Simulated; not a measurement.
# C12H20O4Sn: relaxing the atoms, part 2 of 2

Aim: for C12H20O4Sn, 2 runs in a chain (relaxing the atoms).

DFT PBE+D3(BJ), Gaussian basis def2-SVP, and further levels as typed in the inputs.

### 3 Relaxing the atoms: B3LYP, Gaussian basis def2-SVP

It takes the final geometry of step 2.

Input file input.yaml:

```yaml
relax:
  f_tol: 0.001
  max_steps: 200
crystal:
  periodic: [false, false, false]
  atoms:
    - { symbol: Sn, position_ang: [6.889e-05, 0.0058375, -0.00023547] }
    - { symbol: O, position_ang: [1.65751431, 1.51718275, -0.12805233] }
    - { symbol: O, position_ang: [1.64786347, -1.51300773, -0.12651706] }
    - { symbol: C, position_ang: [2.90485409, 1.27294516, 0.02986788] }
    - { symbol: C, position_ang: [2.89686559, -1.2761079, 0.03134235] }
    - { symbol: C, position_ang: [3.5122763, -0.00353587, 0.14609232] }
    - { symbol: H, position_ang: [4.60224682, -0.00698243, 0.28052399] }
    - { symbol: C, position_ang: [3.78847759, 2.50209086, 0.07685996] }
    - { symbol: H, position_ang: [3.65532397, 3.07878737, -0.86136137] }
    - { symbol: H, position_ang: [3.44794928, 3.16190198, 0.90092362] }
    - { symbol: H, position_ang: [4.85949029, 2.26544323, 0.2125608] }
    - { symbol: C, position_ang: [3.77236526, -2.51089761, 0.07986755] }
    - { symbol: H, position_ang: [3.63703743, -3.08680804, -0.85853223] }
    - { symbol: H, position_ang: [4.84467377, -2.28115352, 0.21720192] }
    - { symbol: H, position_ang: [3.42620267, -3.16843639, 0.90339394] }
    - { symbol: O, position_ang: [-1.65749928, 1.51716232, 0.12778613] }
    - { symbol: O, position_ang: [-1.64785047, -1.51301706, 0.12601992] }
    - { symbol: C, position_ang: [-2.90488662, 1.27293944, -0.02981585] }
    - { symbol: C, position_ang: [-2.89690966, -1.27610637, -0.03139832] }
    - { symbol: C, position_ang: [-3.5123581, -0.00353109, -0.14586487] }
    - { symbol: H, position_ang: [-4.60236513, -0.00696952, -0.27996312] }
    - { symbol: C, position_ang: [-3.78850107, 2.50210115, -0.0766788] }
    - { symbol: H, position_ang: [-3.65517004, 3.07882776, 0.86149885] }
    - { symbol: H, position_ang: [-3.44811074, 3.16187752, -0.90082571] }
    - { symbol: H, position_ang: [-4.85953936, 2.26546207, -0.21217526] }
    - { symbol: C, position_ang: [-3.77243744, -2.51089214, -0.07961582] }
    - { symbol: H, position_ang: [-3.63686837, -3.08673402, 0.85879394] }
    - { symbol: H, position_ang: [-4.84477782, -2.28113968, -0.21667614] }
    - { symbol: H, position_ang: [-3.42649925, -3.16849288, -0.90318379] }
    - { symbol: C, position_ang: [0.18038502, 0.01089365, 2.14110891] }
    - { symbol: H, position_ang: [-0.31614989, 0.92165601, 2.52328208] }
    - { symbol: H, position_ang: [-0.32660565, -0.89199225, 2.52817709] }
    - { symbol: H, position_ang: [1.2499909, 0.00542087, 2.42000454] }
    - { symbol: C, position_ang: [-0.18025037, 0.01071016, -2.14157036] }
    - { symbol: H, position_ang: [-1.24985131, 0.00515742, -2.42049366] }
    - { symbol: H, position_ang: [0.31621709, 0.92152809, -2.52369543] }
    - { symbol: H, position_ang: [0.32682783, -0.89212083, -2.52865019] }
basis:
  gaussian: { orbitals: def2-SVP }
hamiltonian:
  xc: { name: B3LYP }
```

The run is started by

```bash
dft run input.yaml --threads 8 --pin off --max-ram 20480MiB --backend cpu --events-out ev --progress --plain --runs-dir out
```

The log of the run:

```text
Warning: RAYON_NUM_THREADS=8 ignored (pool sized by the plan → 8); use --threads N
The last accepted step is kept in <dir> (removed where the run ends without a failure and the disk answers)
Engine: dft, aarch64-unknown-linux-gnu
Functional definition: B3LYP
  parameter a0 = 0.2
  parameter ax = 0.72
  parameter ac = 0.81
  exchange = (1 - a0 - ax)*slater_x + ax*b88_x + a0*exact_x
  correlation = (1 - ac)*vwn_rpa_c + ac*lyp_c
4025 factors; integrals over basis functions are off by at most 3.5e-4 eV
mean field evaluation 1: about -26748.0413 eV, gradient 1.2e2 eV
mean field evaluation 2: about -26732.6559 eV, gradient 1.4e2 eV
mean field evaluation 4: about -26778.2279 eV, gradient 6.8e0 eV
mean field evaluation 8: about -26778.4291 eV, gradient 5.0e-1 eV
mean field evaluation 16: about -26778.4297 eV, gradient 1.1e-4 eV
mean field -26778.42972779 eV, -984.0891414246 hartree, gradient 5.9e-5 eV, S^2 0.000000; 0 other end points of the search recorded, 0 dependent functions left out
the calculation of the forces begins
reference -26778.43019536 eV, -984.0891586077 hartree; 73, 73 occupied and 277, 277 virtual orbitals, 4025 factors
relax step   1: F+E_penalty+E_count = -26778.42972779 eV  Δ(F+E_penalty+E_count) = +0.000e0 eV  max|allowed force component| = 5.456e-1 eV/Å  Δτ_max = 0.0000 Å  (31 SCF iters, accepted)
these checks for a lower state are left out or cut short: starts, cluster_reference, orbital_swaps, neighbouring_geometries, increment
4025 factors; integrals over basis functions are off by at most 3.4e-4 eV
mean field -26778.46975493 eV, -984.0906123951 hartree, gradient 1.7e-5 eV, S^2 0.000000; 0 other end points of the search recorded, 0 dependent functions left out
the calculation of the forces begins
reference -26778.47022280 eV, -984.0906295889 hartree; 73, 73 occupied and 277, 277 virtual orbitals, 4025 factors
relax step   2: F+E_penalty+E_count = -26778.46975493 eV  Δ(F+E_penalty+E_count) = -4.003e-2 eV  max|allowed force component| = 1.688e-1 eV/Å  Δτ_max = 0.0332 Å  (34 SCF iters, accepted)
these checks for a lower state are left out or cut short: starts, cluster_reference, orbital_swaps, neighbouring_geometries, increment
4025 factors; integrals over basis functions are off by at most 3.3e-4 eV
mean field evaluation 32: about -26778.4735 eV, gradient 1.9e-5 eV
mean field -26778.47352771 eV, -984.0907510421 hartree, gradient 1.9e-5 eV, S^2 0.000000; 0 other end points of the search recorded, 0 dependent functions left out
the calculation of the forces begins
reference -26778.47399505 eV, -984.0907682166 hartree; 73, 73 occupied and 277, 277 virtual orbitals, 4025 factors
relax step   3: F+E_penalty+E_count = -26778.47352771 eV  Δ(F+E_penalty+E_count) = -3.773e-3 eV  max|allowed force component| = 7.046e-2 eV/Å  Δτ_max = 0.0194 Å  (33 SCF iters, accepted)
[... from here on, the SCF cycles and remarks between the steps are left out ...]
relax step   4: F+E_penalty+E_count = -26778.47453238 eV  Δ(F+E_penalty+E_count) = -1.005e-3 eV  max|allowed force component| = 4.391e-2 eV/Å  Δτ_max = 0.0207 Å  (32 SCF iters, accepted)
relax step   5: F+E_penalty+E_count = -26778.47520710 eV  Δ(F+E_penalty+E_count) = -6.747e-4 eV  max|allowed force component| = 4.761e-2 eV/Å  Δτ_max = 0.0172 Å  (33 SCF iters, accepted)
relax step   6: F+E_penalty+E_count = -26778.47602430 eV  Δ(F+E_penalty+E_count) = -8.172e-4 eV  max|allowed force component| = 1.395e-2 eV/Å  Δτ_max = 0.0224 Å  (33 SCF iters, accepted)
relax step   7: F+E_penalty+E_count = -26778.47640658 eV  Δ(F+E_penalty+E_count) = -3.823e-4 eV  max|allowed force component| = 2.415e-2 eV/Å  Δτ_max = 0.0282 Å  (33 SCF iters, accepted)
relax step   8: F+E_penalty+E_count = -26778.47648935 eV  Δ(F+E_penalty+E_count) = -8.276e-5 eV  max|allowed force component| = 2.029e-2 eV/Å  Δτ_max = 0.0108 Å  (34 SCF iters, accepted)
relax step   9: F+E_penalty+E_count = -26778.47652294 eV  Δ(F+E_penalty+E_count) = -3.359e-5 eV  max|allowed force component| = 1.138e-2 eV/Å  Δτ_max = 0.0061 Å  (27 SCF iters, accepted)
relax step  10: F+E_penalty+E_count = -26778.47653591 eV  Δ(F+E_penalty+E_count) = -1.297e-5 eV  max|allowed force component| = 5.769e-3 eV/Å  Δτ_max = 0.0021 Å  (24 SCF iters, accepted)
relax step  11: F+E_penalty+E_count = -26778.47654101 eV  Δ(F+E_penalty+E_count) = -5.103e-6 eV  max|allowed force component| = 3.185e-3 eV/Å  Δτ_max = 0.0026 Å  (24 SCF iters, accepted)
relax step  12: F+E_penalty+E_count = -26778.47654343 eV  Δ(F+E_penalty+E_count) = -2.416e-6 eV  max|allowed force component| = 3.476e-3 eV/Å  Δτ_max = 0.0027 Å  (23 SCF iters, accepted)
relax step  13: F+E_penalty+E_count = -26778.47654774 eV  Δ(F+E_penalty+E_count) = -4.311e-6 eV  max|allowed force component| = 5.052e-3 eV/Å  Δτ_max = 0.0023 Å  (23 SCF iters, accepted)
relax step  14: F+E_penalty+E_count = -26778.47656279 eV  Δ(F+E_penalty+E_count) = -1.505e-5 eV  max|allowed force component| = 9.324e-3 eV/Å  Δτ_max = 0.0112 Å  (26 SCF iters, accepted)
relax step  15: F+E_penalty+E_count = -26778.47659257 eV  Δ(F+E_penalty+E_count) = -2.978e-5 eV  max|allowed force component| = 1.991e-2 eV/Å  Δτ_max = 0.0321 Å  (33 SCF iters, accepted)
relax step  16: F+E_penalty+E_count = -26778.47663037 eV  Δ(F+E_penalty+E_count) = -3.779e-5 eV  max|allowed force component| = 1.909e-2 eV/Å  Δτ_max = 0.0128 Å  (26 SCF iters, accepted)
relax step  17: F+E_penalty+E_count = -26778.47670444 eV  Δ(F+E_penalty+E_count) = -7.407e-5 eV  max|allowed force component| = 4.212e-2 eV/Å  Δτ_max = 0.0451 Å  (33 SCF iters, accepted)
relax step  18: F+E_penalty+E_count = -26778.47678316 eV  Δ(F+E_penalty+E_count) = -7.872e-5 eV  max|allowed force component| = 3.510e-2 eV/Å  Δτ_max = 0.0021 Å  (24 SCF iters, accepted)
relax step  19: F+E_penalty+E_count = -26778.47704477 eV  Δ(F+E_penalty+E_count) = -2.616e-4 eV  max|allowed force component| = 2.395e-2 eV/Å  Δτ_max = 0.0228 Å  (34 SCF iters, accepted)
relax step  20: F+E_penalty+E_count = -26778.47766871 eV  Δ(F+E_penalty+E_count) = -6.239e-4 eV  max|allowed force component| = 5.891e-2 eV/Å  Δτ_max = 0.0957 Å  (33 SCF iters, accepted)
relax step  21: F+E_penalty+E_count = -26778.47231908 eV  Δ(F+E_penalty+E_count) = +5.350e-3 eV  max|allowed force component| = 2.961e-1 eV/Å  Δτ_max = 0.1999 Å  (33 SCF iters, rejected (line search))
relax step  22: F+E_penalty+E_count = -26778.47847717 eV  Δ(F+E_penalty+E_count) = -8.085e-4 eV  max|allowed force component| = 5.948e-2 eV/Å  Δτ_max = 0.0625 Å  (33 SCF iters, accepted)
relax step  23: F+E_penalty+E_count = -26778.47941432 eV  Δ(F+E_penalty+E_count) = -9.372e-4 eV  max|allowed force component| = 9.410e-2 eV/Å  Δτ_max = 0.0989 Å  (33 SCF iters, accepted)
relax step  24: F+E_penalty+E_count = -26778.48016824 eV  Δ(F+E_penalty+E_count) = -7.539e-4 eV  max|allowed force component| = 1.026e-1 eV/Å  Δτ_max = 0.0644 Å  (34 SCF iters, accepted)
relax step  25: F+E_penalty+E_count = -26778.48055279 eV  Δ(F+E_penalty+E_count) = -3.845e-4 eV  max|allowed force component| = 1.186e-1 eV/Å  Δτ_max = 0.0785 Å  (33 SCF iters, accepted)
relax step  26: F+E_penalty+E_count = -26778.48189759 eV  Δ(F+E_penalty+E_count) = -1.345e-3 eV  max|allowed force component| = 1.117e-1 eV/Å  Δτ_max = 0.0565 Å  (33 SCF iters, accepted)
relax step  27: F+E_penalty+E_count = -26778.48232224 eV  Δ(F+E_penalty+E_count) = -4.246e-4 eV  max|allowed force component| = 8.350e-2 eV/Å  Δτ_max = 0.0528 Å  (33 SCF iters, accepted)
relax step  28: F+E_penalty+E_count = -26778.48397033 eV  Δ(F+E_penalty+E_count) = -1.648e-3 eV  max|allowed force component| = 6.134e-2 eV/Å  Δτ_max = 0.0282 Å  (34 SCF iters, accepted)
relax step  29: F+E_penalty+E_count = -26778.48484077 eV  Δ(F+E_penalty+E_count) = -8.704e-4 eV  max|allowed force component| = 5.042e-2 eV/Å  Δτ_max = 0.0425 Å  (34 SCF iters, accepted)
relax step  30: F+E_penalty+E_count = -26778.48604633 eV  Δ(F+E_penalty+E_count) = -1.206e-3 eV  max|allowed force component| = 6.313e-2 eV/Å  Δτ_max = 0.1003 Å  (33 SCF iters, accepted)
relax step  31: F+E_penalty+E_count = -26778.48700046 eV  Δ(F+E_penalty+E_count) = -9.541e-4 eV  max|allowed force component| = 5.609e-2 eV/Å  Δτ_max = 0.0698 Å  (33 SCF iters, accepted)
relax step  32: F+E_penalty+E_count = -26778.48802579 eV  Δ(F+E_penalty+E_count) = -1.025e-3 eV  max|allowed force component| = 3.907e-2 eV/Å  Δτ_max = 0.0683 Å  (34 SCF iters, accepted)
relax step  33: F+E_penalty+E_count = -26778.48872308 eV  Δ(F+E_penalty+E_count) = -6.973e-4 eV  max|allowed force component| = 4.877e-2 eV/Å  Δτ_max = 0.0604 Å  (34 SCF iters, accepted)
relax step  34: F+E_penalty+E_count = -26778.48901769 eV  Δ(F+E_penalty+E_count) = -2.946e-4 eV  max|allowed force component| = 2.971e-2 eV/Å  Δτ_max = 0.0664 Å  (33 SCF iters, accepted)
relax step  35: F+E_penalty+E_count = -26778.48908184 eV  Δ(F+E_penalty+E_count) = -6.415e-5 eV  max|allowed force component| = 2.334e-2 eV/Å  Δτ_max = 0.0415 Å  (34 SCF iters, accepted)
relax step  36: F+E_penalty+E_count = -26778.48868566 eV  Δ(F+E_penalty+E_count) = +3.962e-4 eV  max|allowed force component| = 7.350e-2 eV/Å  Δτ_max = 0.0245 Å  (35 SCF iters, rejected (line search))
relax step  37: F+E_penalty+E_count = -26778.48929305 eV  Δ(F+E_penalty+E_count) = -2.112e-4 eV  max|allowed force component| = 5.467e-3 eV/Å  Δτ_max = 0.0120 Å  (27 SCF iters, accepted)
relax step  38: F+E_penalty+E_count = -26778.48931224 eV  Δ(F+E_penalty+E_count) = -1.920e-5 eV  max|allowed force component| = 3.440e-3 eV/Å  Δτ_max = 0.0114 Å  (26 SCF iters, accepted)
relax step  39: F+E_penalty+E_count = -26778.48932715 eV  Δ(F+E_penalty+E_count) = -1.491e-5 eV  max|allowed force component| = 2.216e-3 eV/Å  Δτ_max = 0.0117 Å  (26 SCF iters, accepted)
relax step  40: F+E_penalty+E_count = -26778.48933641 eV  Δ(F+E_penalty+E_count) = -9.262e-6 eV  max|allowed force component| = 3.926e-3 eV/Å  Δτ_max = 0.0051 Å  (25 SCF iters, accepted)
relax step  41: F+E_penalty+E_count = -26778.48934701 eV  Δ(F+E_penalty+E_count) = -1.059e-5 eV  max|allowed force component| = 5.413e-3 eV/Å  Δτ_max = 0.0074 Å  (26 SCF iters, accepted)
relax step  42: F+E_penalty+E_count = -26778.48935303 eV  Δ(F+E_penalty+E_count) = -6.022e-6 eV  max|allowed force component| = 4.781e-3 eV/Å  Δτ_max = 0.0053 Å  (26 SCF iters, accepted)
relax step  43: F+E_penalty+E_count = -26778.48936029 eV  Δ(F+E_penalty+E_count) = -7.262e-6 eV  max|allowed force component| = 1.915e-3 eV/Å  Δτ_max = 0.0050 Å  (26 SCF iters, accepted)
relax step  44: F+E_penalty+E_count = -26778.48936444 eV  Δ(F+E_penalty+E_count) = -4.148e-6 eV  max|allowed force component| = 3.441e-3 eV/Å  Δτ_max = 0.0051 Å  (26 SCF iters, accepted)
relax step  45: F+E_penalty+E_count = -26778.48936546 eV  Δ(F+E_penalty+E_count) = -1.018e-6 eV  max|allowed force component| = 4.776e-3 eV/Å  Δτ_max = 0.0066 Å  (27 SCF iters, accepted)
relax step  46: F+E_penalty+E_count = -26778.48937153 eV  Δ(F+E_penalty+E_count) = -6.073e-6 eV  max|allowed force component| = 2.728e-3 eV/Å  Δτ_max = 0.0041 Å  (26 SCF iters, accepted)
relax step  47: F+E_penalty+E_count = -26778.48937295 eV  Δ(F+E_penalty+E_count) = -1.422e-6 eV  max|allowed force component| = 2.302e-3 eV/Å  Δτ_max = 0.0012 Å  (23 SCF iters, accepted)
relax step  48: F+E_penalty+E_count = -26778.48937424 eV  Δ(F+E_penalty+E_count) = -1.290e-6 eV  max|allowed force component| = 2.076e-3 eV/Å  Δτ_max = 0.0020 Å  (26 SCF iters, accepted)
relax step  49: F+E_penalty+E_count = -26778.48937477 eV  Δ(F+E_penalty+E_count) = -5.216e-7 eV  max|allowed force component| = 1.180e-3 eV/Å  Δτ_max = 0.0013 Å  (23 SCF iters, accepted)
relax step  50: F+E_penalty+E_count = -26778.48937469 eV  Δ(F+E_penalty+E_count) = +7.332e-8 eV  max|allowed force component| = 2.045e-3 eV/Å  Δτ_max = 0.0022 Å  (23 SCF iters, rejected (line search))
these checks for a lower state are left out or cut short: starts, cluster_reference, orbital_swaps, neighbouring_geometries, increment
4025 factors; integrals over basis functions are off by at most 3.7e-4 eV
mean field -26778.48937514 eV, -984.0913334243 hartree, gradient 2.5e-5 eV, S^2 0.000000; 0 other end points of the search recorded, 0 dependent functions left out
the calculation of the forces begins
reference -26778.48984144 eV, -984.0913505608 hartree; 73, 73 occupied and 277, 277 virtual orbitals, 4025 factors
relax step  51: F+E_penalty+E_count = -26778.48937514 eV  Δ(F+E_penalty+E_count) = -3.734e-7 eV  max|allowed force component| = 3.172e-4 eV/Å  Δτ_max = 0.0011 Å  (22 SCF iters, accepted)
4025 factors; integrals over basis functions are off by at most 3.7e-4 eV
mean field -26778.48937514 eV, -984.0913334243 hartree, gradient 2.5e-5 eV, S^2 0.000000; 1 other end points of the search recorded, 0 dependent functions left out
the calculation of the forces begins
reference -26778.48984144 eV, -984.0913505608 hartree; 73, 73 occupied and 277, 277 virtual orbitals, 4025 factors
Total energy: -26778.48984144 eV, -984.0913505608 hartree
Atom 0 at    -0.000001     0.248814     0.000081 Å, force     0.000007     0.000006    -0.000098 eV/Å
Atom 1 at     1.903238     1.544449     0.025026 Å, force    -0.000215    -0.000017     0.000023 eV/Å
Atom 2 at     1.478246    -1.371595     0.019047 Å, force    -0.000244     0.000061     0.000081 eV/Å
Atom 3 at     3.110615     1.167296     0.040617 Å, force     0.000226     0.000069     0.000100 eV/Å
Atom 4 at     2.754872    -1.330532     0.035591 Å, force     0.000312    -0.000115     0.000055 eV/Å
Atom 5 at     3.559933    -0.177356     0.046260 Å, force    -0.000124    -0.000026    -0.000042 eV/Å
Atom 6 at     4.638200    -0.334912     0.060246 Å, force     0.000037     0.000006    -0.000015 eV/Å
Atom 7 at     4.140951     2.277934     0.053809 Å, force    -0.000033    -0.000103    -0.000194 eV/Å
Atom 8 at     3.992336     2.914675    -0.833318 Å, force    -0.000034     0.000042     0.000075 eV/Å
Atom 9 at     3.966571     2.917745     0.933968 Å, force     0.000037    -0.000003     0.000074 eV/Å
Atom 10 at     5.175598     1.910380     0.069375 Å, force    -0.000013    -0.000003    -0.000001 eV/Å
Atom 11 at     3.420297    -2.689194     0.044002 Å, force    -0.000026     0.000135     0.000039 eV/Å
Atom 12 at     3.093103    -3.254775    -0.843457 Å, force     0.000039    -0.000037    -0.000037 eV/Å
Atom 13 at     4.516722    -2.632453     0.057557 Å, force     0.000001     0.000030    -0.000019 eV/Å
Atom 14 at     3.071330    -3.254529     0.923299 Å, force    -0.000038    -0.000017    -0.000014 eV/Å
Atom 15 at    -1.903242     1.544449    -0.024758 Å, force     0.000245    -0.000002     0.000025 eV/Å
Atom 16 at    -1.478244    -1.371595    -0.019116 Å, force     0.000241     0.000060    -0.000020 eV/Å
Atom 17 at    -3.110616     1.167296    -0.040528 Å, force    -0.000261     0.000039    -0.000036 eV/Å
Atom 18 at    -2.754868    -1.330532    -0.035744 Å, force    -0.000317    -0.000123    -0.000044 eV/Å
Atom 19 at    -3.559930    -0.177356    -0.046373 Å, force     0.000128    -0.000017     0.000027 eV/Å
Atom 20 at    -4.638196    -0.334914    -0.060472 Å, force    -0.000041     0.000010     0.000012 eV/Å
Atom 21 at    -4.140954     2.277933    -0.053685 Å, force     0.000034    -0.000098     0.000129 eV/Å
Atom 22 at    -3.992533     2.914479     0.833614 Å, force     0.000054     0.000034    -0.000062 eV/Å
Atom 23 at    -3.966386     2.917938    -0.933665 Å, force    -0.000058     0.000005    -0.000060 eV/Å
Atom 24 at    -5.175597     1.910378    -0.069549 Å, force     0.000017    -0.000003     0.000012 eV/Å
Atom 25 at    -3.420292    -2.689194    -0.044291 Å, force     0.000030     0.000137     0.000001 eV/Å
Atom 26 at    -3.093234    -3.254788     0.843212 Å, force    -0.000039    -0.000042     0.000021 eV/Å
Atom 27 at    -4.516715    -2.632454    -0.058005 Å, force    -0.000003     0.000033     0.000004 eV/Å
Atom 28 at    -3.071188    -3.254516    -0.923541 Å, force     0.000040    -0.000017    -0.000008 eV/Å
Atom 29 at    -0.027825     0.511164     2.127148 Å, force     0.000167    -0.000022     0.000106 eV/Å
Atom 30 at    -0.027615     1.588220     2.342448 Å, force    -0.000102    -0.000023    -0.000026 eV/Å
Atom 31 at    -0.936336     0.046747     2.532438 Å, force     0.000022     0.000021    -0.000038 eV/Å
Atom 32 at     0.866921     0.041701     2.556552 Å, force    -0.000078     0.000011    -0.000034 eV/Å
Atom 33 at     0.027823     0.511444    -2.126952 Å, force    -0.000168    -0.000010    -0.000134 eV/Å
Atom 34 at    -0.866907     0.042011    -2.556422 Å, force     0.000079    -0.000002     0.000029 eV/Å
Atom 35 at     0.027576     1.588528    -2.342108 Å, force     0.000106    -0.000030     0.000033 eV/Å
Atom 36 at     0.936350     0.047114    -2.532305 Å, force    -0.000027     0.000010     0.000038 eV/Å
Dipole moment:     0.000000    -0.075091    -0.000001 e Å
```

Run time: 15 min. Hardware: 8 threads of Arm Neoverse V2, shared host; peak memory 2.8 GiB.

Step by step:

| step | energy from step 1 (eV) | largest force component (eV/Å) |
| --- | --- | --- |
| 1 | 0.0000 | 0.5456 |
| 2 | -0.0400 | 0.1688 |
| 3 | -0.0438 | 0.0705 |
| 4 | -0.0448 | 0.0439 |
| 5 | -0.0455 | 0.0476 |
| 6 | -0.0463 | 0.0140 |
| 7 | -0.0467 | 0.0242 |
| 8 | -0.0468 | 0.0203 |
| 9 | -0.0468 | 0.0114 |
| 10 | -0.0468 | 0.0058 |
| 11 | -0.0468 | 0.0032 |
| 12 | -0.0468 | 0.0035 |
| 13 | -0.0468 | 0.0051 |
| 14 | -0.0468 | 0.0093 |
| 15 | -0.0469 | 0.0199 |
| 16 | -0.0469 | 0.0191 |
| 17 | -0.0470 | 0.0421 |
| 18 | -0.0471 | 0.0351 |
| 19 | -0.0473 | 0.0239 |
| 20 | -0.0479 | 0.0589 |
| 21 | -0.0426 | 0.2961 |
| 22 | -0.0487 | 0.0595 |
| 23 | -0.0497 | 0.0941 |
| 24 | -0.0504 | 0.1026 |
| 25 | -0.0508 | 0.1186 |
| 26 | -0.0522 | 0.1117 |
| 27 | -0.0526 | 0.0835 |
| 28 | -0.0542 | 0.0613 |
| 29 | -0.0551 | 0.0504 |
| 30 | -0.0563 | 0.0631 |
| 31 | -0.0573 | 0.0561 |
| 32 | -0.0583 | 0.0391 |
| 33 | -0.0590 | 0.0488 |
| 34 | -0.0593 | 0.0297 |
| 35 | -0.0594 | 0.0233 |
| 36 | -0.0590 | 0.0735 |
| 37 | -0.0596 | 0.0055 |
| 38 | -0.0596 | 0.0034 |
| 39 | -0.0596 | 0.0022 |
| 40 | -0.0596 | 0.0039 |
| 41 | -0.0596 | 0.0054 |
| 42 | -0.0596 | 0.0048 |
| 43 | -0.0596 | 0.0019 |
| 44 | -0.0596 | 0.0034 |
| 45 | -0.0596 | 0.0048 |
| 46 | -0.0596 | 0.0027 |
| 47 | -0.0596 | 0.0023 |
| 48 | -0.0596 | 0.0021 |
| 49 | -0.0596 | 0.0012 |
| 50 | -0.0596 | 0.0020 |
| 51 | -0.0596 | 0.0003 |

Step 1 is the start. Steps 21, 36, 50 were tried and not accepted.

Before: Bond lengths (14 of 38 bonds, heavy atoms first): Sn1–O2 2.247 Å, Sn1–O3 2.245 Å, O2–C4 1.281 Å, O3–C5 1.281 Å, C4–C6 1.418 Å, C5–C6 1.418 Å, C4–C8 1.515 Å, C5–C12 1.514 Å, Sn1–O16 2.247 Å, Sn1–O17 2.245 Å, O16–C18 1.281 Å, O17–C19 1.281 Å, C18–C20 1.418 Å, C19–C20 1.418 Å. Angles (14 of 73 angles, heavy atoms first): Sn1–O2–C4 125.7°, O2–Sn1–O3 84.9°, O2–Sn1–O16 95.5°, O2–Sn1–O17 179.7°, O2–Sn1–C30 89.6°, O2–Sn1–C34 90.2°, O3–Sn1–O16 179.7°, O3–Sn1–O17 94.8°, O3–Sn1–C30 89.8°, O3–Sn1–C34 90.4°, O16–Sn1–O17 84.9°, O16–Sn1–C30 90.2°, O16–Sn1–C34 89.6°, O17–Sn1–C30 90.4°.

After: Bond lengths (14 of 38 bonds, heavy atoms first): Sn1–O2 2.303 Å, Sn1–O3 2.193 Å, O2–C4 1.265 Å, O3–C5 1.277 Å, C4–C6 1.418 Å, C5–C6 1.406 Å, C4–C8 1.515 Å, C5–C12 1.513 Å, Sn1–O16 2.303 Å, Sn1–O17 2.193 Å, O16–C18 1.265 Å, O17–C19 1.277 Å, C18–C20 1.418 Å, C19–C20 1.406 Å. Angles (14 of 73 angles, heavy atoms first): Sn1–O2–C4 128.4°, O2–Sn1–O3 81.9°, O2–Sn1–O16 111.5°, O2–Sn1–O17 166.6°, O2–Sn1–C30 86.0°, O2–Sn1–C34 86.0°, O3–Sn1–O16 166.6°, O3–Sn1–O17 84.8°, O3–Sn1–C30 95.2°, O3–Sn1–C34 95.2°, O16–Sn1–O17 81.9°, O16–Sn1–C30 86.0°, O16–Sn1–C34 86.0°, O17–Sn1–C30 95.2°.

### 4 Summary of results

What follows sums up all 2 parts.

```
step                                level  energy (eV)  charge  2S+1 typed  ⟨S²⟩  dipole (D)     time
   2  PBE+D3(BJ), Gaussian basis def2-SVP   -26752.054       0           1  0.00        0.01  5.6 min
   3       B3LYP, Gaussian basis def2-SVP   -26778.490       0           1  0.00        0.36   15 min
```

Totals of different systems or levels have different zeros; only balanced differences at one level mean anything.

**Reading.** The rows set the runs side by side; convergence of the settings was not tested in this session.
